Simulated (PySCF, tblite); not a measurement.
# C₅H₁₃GeNSe: geometry, infrared bands and NMR shifts

Aim: predict the infrared bands and NMR shifts of C₅H₁₃GeNSe (`C[Se][Ge@]1([CH3])[CH2]CC[NH]1`).

Computed with tblite 0.8.0 and PySCF 2.14.0, with density-fitted response routines of our own, on a single molecule in the gas phase. Atoms count from 0, in the outputs and in this text.

**1. The molecule as given**

21 atoms, charge 0, multiplicity 1; geometry from: force field or distance geometry start.

Bonds of the start (Å): C0–Se1 1.95, Se1–Ge2 2.30, Ge2–C3 1.94, Ge2–C4 1.97, C4–C5 1.52, C5–C6 1.48, C6–N7 1.43, N7–Ge2 1.88, C0–H8 1.11, C0–H9 1.10, C0–H10 1.10, C3–H11 1.12, C3–H12 1.13, C3–H13 1.11, C4–H14 1.09, C4–H15 1.10, C5–H16 1.11, C5–H17 1.12, C6–H18 1.10, C6–H19 1.11, N7–H20 1.04.

**2. Geometry optimisation with GFN2-xTB**

The job: settings as JSON, then the geometry in Å.

```
{"job": {"kind": "relax", "xc": "GFN2-xTB", "basis": "xTB"}, "charge": 0, "multiplicity": 1}
C      3.252500    -1.344000     0.032800
Se     2.573500     0.405600    -0.488300
Ge     0.334400     0.723500    -0.071500
C     -0.201900     2.570200     0.181000
C     -0.413000    -0.455400     1.317100
C     -1.794700    -0.576200     0.706800
C     -1.700200    -0.857000    -0.743400
N     -0.794400     0.034500    -1.400800
H      2.719600    -2.097400    -0.588000
H      4.309600    -1.380700    -0.272000
H      3.179900    -1.540700     1.110300
H     -1.296000     2.633700    -0.047400
H     -0.033100     2.902000     1.243600
H      0.402500     3.183100    -0.517900
H      0.130800    -1.394200     1.378300
H     -0.481500     0.112400     2.261600
H     -2.393400     0.339900     0.910400
H     -2.333200    -1.428000     1.201500
H     -1.516100    -1.929900    -0.918800
H     -2.710400    -0.653700    -1.165300
H     -1.244000     0.769200    -1.975800
```

Started as:

```sh
OMP_NUM_THREADS=1 python probes_run.py task.json out
```

The driver reads the jobs from task.json and runs them one after another.

The program printed:

```text
step      E/eV     max force
  0    -689.68261    2.726
  1    -689.95055    1.151
  2    -690.03715    0.821
  3    -690.11747    0.585
  4    -690.16594    0.494
  5    -690.19073    0.279
  6    -690.20164    0.243
  7    -690.21409    0.282
  8    -690.22530    0.263
  9    -690.23586    0.302
 10    -690.24408    0.239
 11    -690.25101    0.189
 12    -690.25742    0.184
 13    -690.26322    0.206
 14    -690.26889    0.231
 15    -690.27553    0.210
 16    -690.28291    0.236
 17    -690.29044    0.217
 18    -690.29831    0.279
 19    -690.30687    0.280
 20    -690.31615    0.232
 21    -690.32473    0.185
 22    -690.33064    0.228
 23    -690.33479    0.203
 24    -690.33853    0.151
 25    -690.34154    0.135
 26    -690.34406    0.182
 27    -690.34658    0.188
 28    -690.34916    0.144
 29    -690.35138    0.100
 30    -690.35275    0.077
 31    -690.35362    0.080
 32    -690.35470    0.083
 33    -690.35633    0.109
 34    -690.35833    0.105
 35    -690.36000    0.145
 36    -690.36130    0.100
 37    -690.36240    0.085
 38    -690.36449    0.090
 39    -690.36649    0.126
 40    -690.36936    0.171
 41    -690.37222    0.162
 42    -690.37537    0.148
 43    -690.37844    0.160
 44    -690.37878    0.525
 45    -690.38344    0.187
 46    -690.38571    0.142
 47    -690.39147    0.390
 48    -690.39380    0.154
 49    -690.39763    0.139
 50    -690.39406    1.313
 51    -690.40706    0.249
 52    -690.41160    0.151
 53    -690.35777    2.208
 54    -690.41626    0.162
 55    -690.41933    0.185
 56    -690.40804    1.364
 57    -690.42739    0.190
 58    -690.43089    0.213
 59    -690.43633    0.576
 60    -690.44117    0.203
 61    -690.44510    0.097
 62    -690.44915    0.256
 63    -690.45087    0.204
 64    -690.45237    0.100
 65    -690.45351    0.070
 66    -690.45432    0.078
 67    -690.45506    0.064
 68    -690.45587    0.048
 69    -690.45649    0.063
 70    -690.45697    0.079
 71    -690.45741    0.080
 72    -690.45785    0.064
 73    -690.45828    0.046
 74    -690.45872    0.062
 75    -690.45925    0.089
 76    -690.45989    0.098
 77    -690.46046    0.071
 78    -690.46085    0.047
 79    -690.46114    0.037
 80    -690.46144    0.042
 81    -690.46179    0.056
 82    -690.46218    0.049
 83    -690.46257    0.057
 84    -690.46295    0.060
 85    -690.46329    0.050
 86    -690.46360    0.036
 87    -690.46390    0.044
 88    -690.46425    0.049
 89    -690.46469    0.067
 90    -690.46521    0.074
 91    -690.46568    0.062
 92    -690.46605    0.040
 93    -690.46638    0.034
 94    -690.46679    0.062
 95    -690.46732    0.080
 96    -690.46791    0.065
 97    -690.46848    0.059
 98    -690.46905    0.062
 99    -690.46968    0.077
100    -690.47032    0.080
101    -690.47082    0.046
102    -690.47116    0.037
103    -690.47145    0.040
104    -690.47175    0.054
105    -690.47200    0.038
106    -690.47218    0.024
107    -690.47230    0.027
108    -690.47242    0.038
109    -690.47256    0.037
110    -690.47270    0.031
111    -690.47281    0.030
112    -690.47292    0.030
113    -690.47308    0.038
114    -690.47328    0.033
115    -690.47352    0.038
116    -690.47384    0.046
117    -690.47422    0.048
118    -690.47464    0.056
119    -690.47505    0.048
120    -690.47541    0.047
121    -690.47568    0.029
122    -690.47585    0.023
123    -690.47597    0.020
124    -690.47607    0.018
125    -690.47616    0.019
126    -690.47627    0.022
127    -690.47640    0.032
128    -690.47655    0.039
129    -690.47669    0.032
130    -690.47681    0.023
131    -690.47693    0.027
132    -690.47706    0.027
133    -690.47724    0.036
134    -690.47751    0.046
135    -690.47782    0.045
136    -690.47811    0.039
137    -690.47834    0.029
138    -690.47855    0.033
139    -690.47873    0.031
140    -690.47891    0.024
141    -690.47901    0.023
142    -690.47910    0.022
143    -690.47917    0.016
144    -690.47923    0.014
145    -690.47927    0.017
146    -690.47932    0.025
147    -690.47939    0.025
148    -690.47949    0.024
149    -690.47959    0.021
150    -690.47972    0.028
151    -690.47990    0.047
152    -690.48016    0.056
153    -690.48052    0.056
154    -690.48075    0.074
155    -690.48126    0.046
156    -690.48158    0.048
157    -690.48213    0.050
158    -690.48250    0.051
159    -690.48310    0.054
160    -690.48348    0.034
161    -690.48364    0.021
162    -690.48371    0.018
163    -690.48377    0.016
164    -690.48382    0.017
165    -690.48385    0.016
166    -690.48388    0.011
167    -690.48389    0.007
```

Along the way: (not every step is listed) (the energy doesn't fall at every step)

```
step  energy from step 0 (eV)  largest force (eV/Å)
   0                   0.0000                2.7260
   1                  -0.2679                1.1513
   2                  -0.3545                0.8213
   3                  -0.4349                0.5851
   4                  -0.4833                0.4939
   5                  -0.5081                0.2788
   6                  -0.5190                0.2434
   7                  -0.5315                0.2823
   8                  -0.5427                0.2630
  23                  -0.6522                0.2035
  38                  -0.6819                0.0898
  53                  -0.6752                2.2077
  68                  -0.7733                0.0483
  83                  -0.7800                0.0572
  98                  -0.7864                0.0620
 113                  -0.7905                0.0382
 128                  -0.7939                0.0389
 143                  -0.7966                0.0159
 158                  -0.7999                0.0508
 162                  -0.8011                0.0177
 163                  -0.8012                0.0157
 164                  -0.8012                0.0165
 165                  -0.8012                0.0164
 166                  -0.8013                0.0107
 167                  -0.8013                0.0073
```

Distances of close pairs at the start and the end, largest changes first:

```
   bond  before (Å)  after (Å)  change (Å)
Se1–Ge2       2.300      2.408      +0.108
 Ge2–C3       1.940      1.991      +0.051
  C5–C6       1.480      1.528      +0.048
 C3–H12       1.126      1.085      -0.041
 Ge2–C4       1.969      2.008      +0.040
 Ge2–N7       1.875      1.840      -0.035
 C3–H11       1.119      1.085      -0.035
 C5–H17       1.123      1.091      -0.031
```

The end geometry stands in the next job.

**3. Infrared spectrum with GFN2-xTB**

The job: settings as JSON, then the geometry in Å.

```
{"job": {"kind": "ir", "xc": "GFN2-xTB", "basis": "xTB"}, "charge": 0, "multiplicity": 1}
C      2.688809    -1.330332    -0.303722
Se     2.697423     0.625520    -0.102314
Ge     0.322287     0.901232     0.179940
C     -0.055810     2.854703     0.237485
C     -0.568770    -0.294057     1.525748
C     -1.789876    -0.776556     0.755788
C     -1.393799    -1.037288    -0.696493
N     -0.677846     0.138373    -1.162623
H      1.898973    -1.616984    -0.992623
H      3.654809    -1.618210    -0.708127
H      2.540064    -1.795232     0.666685
H     -1.109178     3.012398     0.443143
H      0.537289     3.334347     1.009426
H      0.187904     3.304475    -0.719755
H      0.080209    -1.130494     1.787565
H     -0.844091     0.218609     2.444212
H     -2.548621     0.007308     0.761130
H     -2.217013    -1.677595     1.199351
H     -0.790240    -1.955886    -0.756307
H     -2.289372    -1.184793    -1.309293
H     -0.332070     0.037405    -2.104985
```

The program printed:

```text
mode    cm-1     km/mol
  1      30.5      3.38
  2      65.7      0.65
  3      67.3      0.68
  4      92.2      1.18
  5      96.2      2.96
  6     109.3      0.42
  7     136.0      1.62
  8     145.6      1.57
  9     184.8      1.77
 10     231.8     32.08
 11     248.7      1.29
 12     335.4     36.74
 13     419.0    152.80
 14     487.1     27.12
 15     539.2     12.14
 16     555.9     16.42
 17     579.9     62.50
 18     674.2     32.61
 19     720.7     15.48
 20     763.1     91.36
 21     772.9    104.91
 22     880.6     10.13
 23     884.7      2.71
 24     886.6      8.32
 25     925.2      0.62
 26     973.9      6.51
 27    1035.0      8.92
 28    1107.4     53.75
 29    1123.9      3.88
 30    1131.0      4.59
 31    1197.4     31.18
 32    1224.9      9.83
 33    1255.3     10.64
 34    1282.1     15.56
 35    1290.8      0.89
 36    1326.0      0.84
 37    1349.3      5.62
 38    1433.4      5.62
 39    1438.9      1.73
 40    1441.7      6.63
 41    1444.9      0.37
 42    1453.0      1.62
 43    1479.2      0.57
 44    1503.4      3.85
 45    2833.3     79.03
 46    2924.2     87.26
 47    2961.1     24.22
 48    2972.6     75.84
 49    2983.2     43.73
 50    3001.0     32.77
 51    3007.2      8.30
 52    3019.6     12.35
 53    3027.3      2.67
 54    3031.3      4.88
 55    3033.2     18.95
 56    3037.7     26.72
 57    3432.4      4.31
```

The strongest bands and the atoms that carry them (share of the mass-weighted mode):

```
cm⁻¹  km/mol                                  atoms
 419   152.8                      H20 51 %, N7 27 %
 580    62.5             C4 33 %, C3 17 %, Ge2 16 %
 763    91.4            H12 40 %, H11 35 %, C3 17 %
 773   104.9  H13 30 %, H15 14 %, H11 12 %, C3 11 %
1107    53.8    C4 19 %, C5 17 %, H16 15 %, C6 14 %
2833    79.0                               H18 89 %
2924    87.3                               H19 90 %
2973    75.8                     H17 71 %, H14 17 %
```

**4. NMR shieldings: PBE0/pcSseg-1**

Same as in step 3 but for these lines:

```diff
@@ -1,2 +1,2 @@
-{"job": {"kind": "ir", "xc": "GFN2-xTB", "basis": "xTB"}, "charge": 0, "multiplicity": 1}
+{"job": {"kind": "nmr", "xc": "PBE0", "basis": "pcSseg-1"}, "charge": 0, "multiplicity": 1}
 C      2.688809    -1.330332    -0.303722
```

Method: GIAO PBE0/pcSseg-1 NMR shielding, non-relativistic, gas phase.

The program printed:

```text
coarse grid: 77904 points
cycle   1  E = -4730.2375215623  dE = -1.034e+00  |g| = 1.184e+00  |ddm| = 4.289e+00
cycle   2  E = -4730.1677309992  dE =  6.979e-02  |g| = 1.190e+00  |ddm| = 1.327e+00
cycle   3  E = -4730.3471400399  dE = -1.794e-01  |g| = 2.272e-01  |ddm| = 9.714e-01
cycle   4  E = -4730.3563309426  dE = -9.191e-03  |g| = 7.753e-02  |ddm| = 2.604e-01
cycle   5  E = -4730.3575583246  dE = -1.227e-03  |g| = 1.865e-02  |ddm| = 8.340e-02
cycle   6  E = -4730.3576173948  dE = -5.907e-05  |g| = 2.064e-03  |ddm| = 1.835e-02
cycle   7  E = -4730.3576182754  dE = -8.805e-07  |g| = 1.171e-03  |ddm| = 3.630e-03
final grid: 162984 points
cycle   8  E = -4730.3576407158  dE =  2.857e-07  |g| = 1.674e-03  |ddm| = 3.641e-03
cycle   9  E = -4730.3576398478  dE =  8.680e-07  |g| = 2.487e-03  |ddm| = 4.293e-03
cycle  10  E = -4730.3576414951  dE = -1.647e-06  |g| = 1.396e-04  |ddm| = 2.508e-03
cycle  11  E = -4730.3576414987  dE = -3.644e-09  |g| = 3.133e-05  |ddm| = 1.334e-04
cycle  12  E = -4730.3576414989  dE = -1.837e-10  |g| = 4.574e-06  |ddm| = 2.798e-05
converged SCF energy = -4730.3576414989

GIAO shielding tensors (ppm)
atom      isotropic    diamagn.    paramagn.     s11        s22        s33       span
  0 C      178.797     248.769     -69.972    167.567    176.233    192.591     25.024
  1 Se    1923.764    3001.028   -1077.264   1676.637   1738.743   2355.912    679.275
  2 Ge    1208.002    2756.441   -1548.439   1131.860   1229.375   1262.769    130.909
  3 C      180.295     251.189     -70.894    168.892    175.680    196.313     27.421
  4 C      169.069     251.686     -82.616    154.320    167.978    184.910     30.590
  5 C      156.818     248.833     -92.014    139.563    158.466    172.425     32.861
  6 C      134.681     244.924    -110.243    118.052    126.705    159.285     41.233
  7 N      215.187     326.776    -111.590    187.830    214.260    243.470     55.640
  8 H       29.827      31.913      -2.086     22.515     29.919     37.047     14.532
  9 H       30.077      28.442       1.635     23.172     26.534     40.525     17.353
 10 H       29.643      30.524      -0.881     23.466     27.227     38.236     14.770
 11 H       31.206      30.306       0.900     25.429     28.697     39.492     14.063
 12 H       31.262      29.119       2.143     25.738     28.662     39.384     13.646
 13 H       30.928      29.551       1.377     25.881     28.561     38.343     12.462
 14 H       30.593      32.341      -1.748     24.725     29.777     37.278     12.553
 15 H       30.375      31.012      -0.637     25.629     27.592     37.904     12.275
 16 H       30.069      30.984      -0.915     25.469     26.805     37.934     12.465
 17 H       29.649      29.392       0.256     24.196     26.710     38.040     13.844
 18 H       28.696      31.246      -2.550     23.193     26.908     35.987     12.794
 19 H       28.326      29.062      -0.736     22.783     25.862     36.334     13.551
 20 H       30.966      34.653      -3.687     22.592     28.673     41.633     19.041
```

Wall time 1.9 min (1 thread of Intel Xeon at 2.70GHz, shared host); peak memory 1.2 GiB.

The references, computed at this level on geometries of the same kind, shield at (ppm): ¹H TMS 31.72, ¹³C TMS 186.9, ¹⁵N NH3 267.7, ⁷⁷Se Me2Se 1758, ⁷³Ge GeMe4 1331. Their shielding less the atom's gives the shift. The references are single molecules in the gas phase, so shifts against H2O, NH3, PH3, H3PO4 or CFCl3 are not on the usual liquid scales and can be off by tens of ppm. Atoms listed in one row are averaged.

```
        atoms                                                   environment  σ (ppm)  δ (ppm)
           C6                                           sp3 CH2 bonded to N    134.7     52.2
           C5                                             sp3 CH2 in a ring    156.8     30.1
           C4                                          sp3 CH2 bonded to Ge    169.1     17.9
           C0                                    methyl carbon bonded to Se    178.8      8.1
           C3                                    methyl carbon bonded to Ge    180.3      6.6
          H19                            hydrogen on an sp3 CH2 bonded to N    28.33     3.39
          H18                            hydrogen on an sp3 CH2 bonded to N    28.70     3.02
          H17                              hydrogen on an sp3 CH2 in a ring    29.65     2.07
  H8, H9, H10                      hydrogen on a methyl carbon bonded to Se    29.85     1.87
          H16                              hydrogen on an sp3 CH2 in a ring    30.07     1.65
          H15                           hydrogen on an sp3 CH2 bonded to Ge    30.38     1.34
          H14                           hydrogen on an sp3 CH2 bonded to Ge    30.59     1.12
          H20  hydrogen on a nitrogen bonded to C, Ge, in a 5-membered ring    30.97     0.75
H11, H12, H13                      hydrogen on a methyl carbon bonded to Ge    31.13     0.59
          Se1                                      selenium bonded to C, Ge     1924     -165
          Ge2          germanium bonded to 2 C, N, Se, in a 5-membered ring     1208      123
           N7             nitrogen bonded to C, Ge, H, in a 5-membered ring    215.2     52.5
```

The run also stored atomic charges by several schemes (e):

```
atoms  Mulliken    IAO  Hirshfeld  ESP fit
   C0     -0.35  -0.53      -0.14    -0.56
  Se1     -0.38  -0.13      -0.10    -0.22
  Ge2      0.91   0.86       0.40     0.50
   C3     -0.52  -0.68      -0.20    -0.62
   C4     -0.47  -0.50      -0.15    -0.28
   C5     -0.23  -0.25      -0.08     0.02
   C6      0.00  -0.14      -0.03     0.11
   N7     -0.73  -0.65      -0.26    -0.66
```

Mayer bond orders: C0–Se1 1.02, Se1–Ge2 0.92, Ge2–C3 1.02, Ge2–C4 0.94, C4–C5 1.01, C5–C6 1.03, C6–N7 0.98, N7–Ge2 0.86.

Ring of atoms Ge2, C4, C5, C6, N7: NICS(0) -6.7, NICS(1) -3.6, NICS(1)zz -2.9 ppm (means of both faces).

**5. Outcome**

| quantity | value |
| --- | --- |
| strongest single infrared mode (GFN2-xTB) | 419 cm⁻¹, 153 km/mol |
| zero-point energy (GFN2-xTB) | 106.6 kcal/mol |
| ¹³C shifts against TMS (PBE0/pcSseg-1) | 52.2, 30.1, 17.9, 8.1, 6.6 ppm |
| ¹H shifts against TMS (PBE0/pcSseg-1, means over atoms taken as alike) | 3.39, 3.02, 2.07, 1.87, 1.65, 1.34, 1.12, 0.75, 0.59 ppm |
| ⁷⁷Se shifts against Me2Se (PBE0/pcSseg-1) | -165 ppm |
| ⁷³Ge shifts against GeMe4 (PBE0/pcSseg-1) | 123 ppm |
| ¹⁵N shifts against NH3 (PBE0/pcSseg-1) | 52.5 ppm |

The optimisation took 167 steps and gained 0.801 eV; among the close pairs (by a distance rule), Se1–Ge2 changed most, from 2.300 to 2.408 Å. All 57 modes are real, so the xTB geometry is a minimum. The strongest single mode, at 419 cm⁻¹, moves mainly H20 and N7. Unscaled tight-binding wavenumbers are off by several per cent, some by more. Its intensities can rank the bands wrongly. At PBE0/pcSseg-1: Shielding is most anisotropic at Se1 (span 679 ppm, paramagnetic term -1077 ppm). Spin-orbit coupling is left out, which matters for shieldings and couplings at and beside the heavy atoms.
